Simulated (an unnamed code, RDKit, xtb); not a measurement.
# C4H7NSeSi: ranking a sample of isomers, part 3 of 3

Which of a sample of isomers of C4H7NSeSi is the most stable in the gas at 298.15 K, and what are its properties? The sample is small against all isomers, and the most stable one of this formula need not be in it.

xtb, the unnamed code and PySCF; isolated molecules.

## Step 9: Last filter: a higher level

Single points at CCSD(T)/def2-SVP + MP2/def2-TZVPP - MP2/def2-SVP on the refined geometries decide the order.

c553a, CCSD(T)/def2-SVP:

The input, input.yaml:

```yaml
crystal:
  periodic: [false, false, false]
  atoms:
    - {symbol: C, position_ang: [-0.268545, -0.437549, -0.202188]}
    - {symbol: C, position_ang: [-1.250692, -0.874458, 0.761837]}
    - {symbol: C, position_ang: [-1.520544, -2.213611, 0.762366]}
    - {symbol: C, position_ang: [0.238442, -1.462851, -0.963426]}
    - {symbol: N, position_ang: [0.392420, 2.047373, 1.171400]}
    - {symbol: Se, position_ang: [-0.507768, -3.121627, -0.524929]}
    - {symbol: Si, position_ang: [0.255392, 1.345880, -0.411698]}
    - {symbol: H, position_ang: [1.003895, 1.615057, 1.858342]}
    - {symbol: H, position_ang: [0.394926, 3.057708, 1.275587]}
    - {symbol: H, position_ang: [-0.761791, 2.170416, -1.129591]}
    - {symbol: H, position_ang: [1.491768, 1.329991, -1.261279]}
    - {symbol: H, position_ang: [-1.733628, -0.178048, 1.451052]}
    - {symbol: H, position_ang: [-2.219587, -2.750104, 1.403058]}
    - {symbol: H, position_ang: [0.993834, -1.390229, -1.746128]}
basis:
  gaussian:
    orbitals: def2-SVP
correlation:
  method: ccsd_t
  frozen_orbitals: {Se: 9, H: 0, Si: 5, "N": 1, C: 1}
```

On the command line:

```bash
$ dft run input.yaml --threads 4 --pin off --max-ram 7830MiB --events-out events.jsonl --progress --plain --runs-dir runs
```

Standard output, cut to the lines that bear on the results:

```text
Warning: RAYON_NUM_THREADS=4 ignored (pool sized by the plan → 4); use --threads N
Functional definition: HF
  name "HF"
[...]
1565 factors; integrals over basis functions are off by at most 1.3e-3 eV
[...]
mean field -78864.84539129 eV, -2898.2296116179 hartree, gradient 5.7e-6 eV, S^2 0.000000; 0 other end points of the search recorded, 0 dependent functions left out; unrestricted orbitals would lower it
19 core orbitals not correlated: weight in the atoms' cores, before any rotation towards them, 1.000 or more for the frozen orbitals, at most 0.000 for the correlated occupied ones
reference -78864.84539129 eV, -2898.2296116179 hartree; 24, 24 occupied and 112, 112 virtual orbitals, 1565 factors
second order -28.04401365 eV of doubles, -0.00000000 eV of singles
cycle   1  -28.24460203 eV  change   -2.0e-1 eV  update   1.3e-1
[...]
cycle  10  -29.23682886 eV  change    2.8e-5 eV  update   2.2e-5
perturbative correction -1.14344731 eV, -0.0420209136 hartree
Total energy: -78895.22566747 eV, -2899.3460661748 hartree
```

Run time: 50 s. Hardware: 4 threads of Arm Neoverse V1, shared host; peak memory 1.5 GiB.

## Step 10: c553a at MP2/def2-TZVPP

The input, input.yaml:

```yaml
crystal:
  periodic: [false, false, false]
  atoms:
    - symbol: C
      position_ang: [-0.268545, -0.437549, -0.202188]
    - symbol: C
      position_ang: [-1.250692, -0.874458, 0.761837]
    - symbol: C
      position_ang: [-1.520544, -2.213611, 0.762366]
    - symbol: C
      position_ang: [0.238442, -1.462851, -0.963426]
    - symbol: N
      position_ang: [0.392420, 2.047373, 1.171400]
    - symbol: Se
      position_ang: [-0.507768, -3.121627, -0.524929]
    - symbol: Si
      position_ang: [0.255392, 1.345880, -0.411698]
    - symbol: H
      position_ang: [1.003895, 1.615057, 1.858342]
    - symbol: H
      position_ang: [0.394926, 3.057708, 1.275587]
    - symbol: H
      position_ang: [-0.761791, 2.170416, -1.129591]
    - symbol: H
      position_ang: [1.491768, 1.329991, -1.261279]
    - symbol: H
      position_ang: [-1.733628, -0.178048, 1.451052]
    - symbol: H
      position_ang: [-2.219587, -2.750104, 1.403058]
    - symbol: H
      position_ang: [0.993834, -1.390229, -1.746128]
basis:
  gaussian:
    orbitals: def2-TZVPP
correlation:
  method: mp2
  frozen_orbitals: {Se: 9, H: 0, Si: 5, "N": 1, C: 1}
```

On the command line:

```bash
$ dft run input.yaml --threads 4 --pin off --max-ram 7830MiB --events-out events.jsonl --progress --plain --runs-dir runs
```

Standard output, cut to the lines that bear on the results:

```text
Warning: RAYON_NUM_THREADS=4 ignored (pool sized by the plan → 4); use --threads N
Functional definition: HF
  name "HF"
[...]
2079 factors; integrals over basis functions are off by at most 8.6e-4 eV
[...]
mean field -78882.32511705 eV, -2898.8719796913 hartree, gradient 1.4e-6 eV, S^2 0.000000; 0 other end points of the search recorded, 0 dependent functions left out; unrestricted orbitals would lower it
19 core orbitals not correlated: weight in the atoms' cores, before any rotation towards them, 1.000 or more for the frozen orbitals, at most 0.000 for the correlated occupied ones
reference -78882.32511705 eV, -2898.8719796913 hartree; 24, 24 occupied and 300, 300 virtual orbitals, 2079 factors
second order -33.99831241 eV of doubles, -0.00000000 eV of singles
Total energy: -78916.32342946 eV, -2900.1213946275 hartree
```

It took 14 s on 4 threads of Arm Neoverse V1, shared host; peak memory 1.3 GiB.

## Step 11: c572c at CCSD(T)/def2-SVP

The input, input.yaml:

```yaml
crystal:
  periodic: [false, false, false]
  atoms:
    - {symbol: C, position_ang: [1.948221, 0.748091, 0.877902]}
    - {symbol: C, position_ang: [0.807013, 1.001565, 1.699311]}
    - {symbol: C, position_ang: [-0.453544, 0.933024, 1.219820]}
    - {symbol: C, position_ang: [-0.833155, 0.546879, -0.165125]}
    - {symbol: "N", position_ang: [2.862117, 0.534675, 0.192366]}
    - {symbol: Se, position_ang: [-1.865683, -1.946350, -2.367898]}
    - {symbol: Si, position_ang: [-1.179852, -1.328879, -0.263945]}
    - {symbol: H, position_ang: [0.996334, 1.258030, 2.744772]}
    - {symbol: H, position_ang: [-1.268650, 1.130407, 1.924428]}
    - {symbol: H, position_ang: [-1.743724, 1.067820, -0.499334]}
    - {symbol: H, position_ang: [-0.025613, 0.760903, -0.883644]}
    - {symbol: H, position_ang: [-2.318087, -1.680507, 0.629555]}
    - {symbol: H, position_ang: [0.046595, -2.060431, 0.150840]}
    - {symbol: H, position_ang: [-0.547182, -1.653902, -2.965767]}
basis:
  gaussian:
    orbitals: def2-SVP
correlation:
  method: ccsd_t
  frozen_orbitals: {Se: 9, H: 0, Si: 5, "N": 1, C: 1}
```

On the command line:

```bash
$ dft run input.yaml --threads 4 --pin off --max-ram 7830MiB --events-out events.jsonl --progress --plain --runs-dir runs
```

Standard output, cut to the lines that bear on the results:

```text
Warning: RAYON_NUM_THREADS=4 ignored (pool sized by the plan → 4); use --threads N
Functional definition: HF
  name "HF"
[...]
1562 factors; integrals over basis functions are off by at most 1.4e-3 eV
[...]
mean field -78864.92377549 eV, -2898.2324921839 hartree, gradient 3.8e-6 eV, S^2 0.000000; 0 other end points of the search recorded, 0 dependent functions left out; unrestricted orbitals would lower it
19 core orbitals not correlated: weight in the atoms' cores, before any rotation towards them, 1.000 or more for the frozen orbitals, at most 0.000 for the correlated occupied ones
reference -78864.92377549 eV, -2898.2324921839 hartree; 24, 24 occupied and 112, 112 virtual orbitals, 1562 factors
second order -27.65911658 eV of doubles, -0.00000000 eV of singles
cycle   1  -28.05787463 eV  change   -4.0e-1 eV  update   1.3e-1
[...]
cycle   9  -29.10447193 eV  change   -1.3e-5 eV  update   5.1e-5
perturbative correction -1.08418609 eV, -0.0398431038 hartree
Total energy: -78895.11243351 eV, -2899.3419049035 hartree
```

It took 48 s on 4 threads of Arm Neoverse V1, shared host; peak memory 1.4 GiB.

For c553a, c572c, c489a, c183a the log finds that unrestricted Hartree-Fock orbitals lie lower, a sign to watch the closed-shell reference there.

## Step 12: Free energies and the winner

Energies in kcal/mol from c553a; G adds the thermal terms to the CCSD(T)/def2-SVP + MP2/def2-TZVPP - MP2/def2-SVP energy. The columns left of the relaxed level are at the tight-binding geometries.

| label | SMILES | spin | GFN2-xTB | HF/STO-3G | r2SCAN-D4/def2-SVP | B3LYP-D3(BJ)/def2-SVP | HF/def2-SVP | MP2/def2-SVP | CCSD(T)/def2-SVP + MP2/def2-TZVPP - MP2/def2-SVP | G | share at equilibrium | T1 |
| --- | --- | --- | --- | --- | --- | --- | --- | --- | --- | --- | --- | --- |
| c553a | N[SiH2]c1cc[se]c1 | singlet | 0.0 | 0.0 | 0.0 | 0.0 | 0.0 | 0.0 | 0.0 | 0.0 | 100.0 % | 0.012 |
| c489a | C/C(=C\C#N)[SiH2][SeH] | singlet | 12.3 | 0.9 | 13.2 | 8.4 | -1.0 | 6.4 | 13.7 | 9.5 | < 0.1 % | 0.011 |
| c572c | N#C/C=C\C[SiH2][SeH] | singlet | 13.1 | 2.3 | 13.1 | 8.4 | -1.8 | 7.1 | 13.6 | 9.7 | < 0.1 % | 0.012 |
| c183a | [SiH3]Nc1cc[se]c1 | singlet | -15.8 | 6.3 | 9.6 | 9.4 | 11.0 | 12.1 | 15.3 | 14.4 | < 0.1 % | 0.012 |

Lowest found: c553a, `N[SiH2]c1cc[se]c1`, a singlet. Bond lengths: C1–C2 1.444 Å, C2–C3 1.366 Å, C1–C4 1.374 Å, C3–Se6 1.873 Å, C4–Se6 1.871 Å, C1–Si7 1.871 Å, N5–Si7 1.737 Å, N5–H8 1.016 Å, N5–H9 1.016 Å, Si7–H10 1.493 Å, Si7–H11 1.500 Å, C2–H12 1.092 Å, C3–H13 1.089 Å, C4–H14 1.090 Å. Some angles: C1–C2–C3 115.5°, C2–C1–C4 113.3°, C2–C1–Si7 123.6°, C4–C1–Si7 123.1°, C2–C3–Se6 111.6°, C1–C4–Se6 112.6°, C3–Se6–C4 87.0°, C1–Si7–N5 107.8°, C1–C2–H12 121.9°, C3–C2–H12 122.5°.

```xyz
14

C    -0.2685   -0.4375   -0.2022
C    -1.2507   -0.8745    0.7618
C    -1.5205   -2.2136    0.7624
C     0.2384   -1.4629   -0.9634
N     0.3924    2.0474    1.1714
Se   -0.5078   -3.1216   -0.5249
Si    0.2554    1.3459   -0.4117
H     1.0039    1.6151    1.8583
H     0.3949    3.0577    1.2756
H    -0.7618    2.1704   -1.1296
H     1.4918    1.3300   -1.2613
H    -1.7336   -0.1780    1.4511
H    -2.2196   -2.7501    1.4031
H     0.9938   -1.3902   -1.7461
```

## Step 13: Outcome

This closing draws on all 3 parts.

```
                                 quantity                                                                     value
                   lowest structure found                                                N[SiH2]c1cc[se]c1, singlet
                            next finalist                 C/C(=C\C#N)[SiH2][SeH], singlet, 9.5 kcal/mol higher in G
share at equilibrium, among the finalists                                                                   100.0 %
                                   funnel  33 starts, 33 minima at GFN2-xTB, 11 screening runs, 4 relaxed, 4 ranked
```

What this shows: The search ends on `N[SiH2]c1cc[se]c1`. The margin of 9.5 kcal/mol over the next finalist is beyond the usual error of the last level; it says nothing of structures that weren't ranked. HF/STO-3G, r2SCAN-D4/def2-SVP, B3LYP-D3(BJ)/def2-SVP and MP2/def2-SVP already put its bonding pattern lowest among the structures in one piece; GFN2-xTB favours the singlet [SiH3]Nc1cc[se]c1; HF/def2-SVP favours the singlet N#C/C=C\C[SiH2][SeH]. 2 minima inside the window were never screened. The search is not exhaustive (a finite list of starts, one conformer a finalist), so a lower isomer can't be ruled out. Only 14 drawn patterns were tried, so whole families of isomers are missing, and the result ranks this sample alone. The lowest isomer need not be the one that is made and kept in a bottle, which depends on barriers.
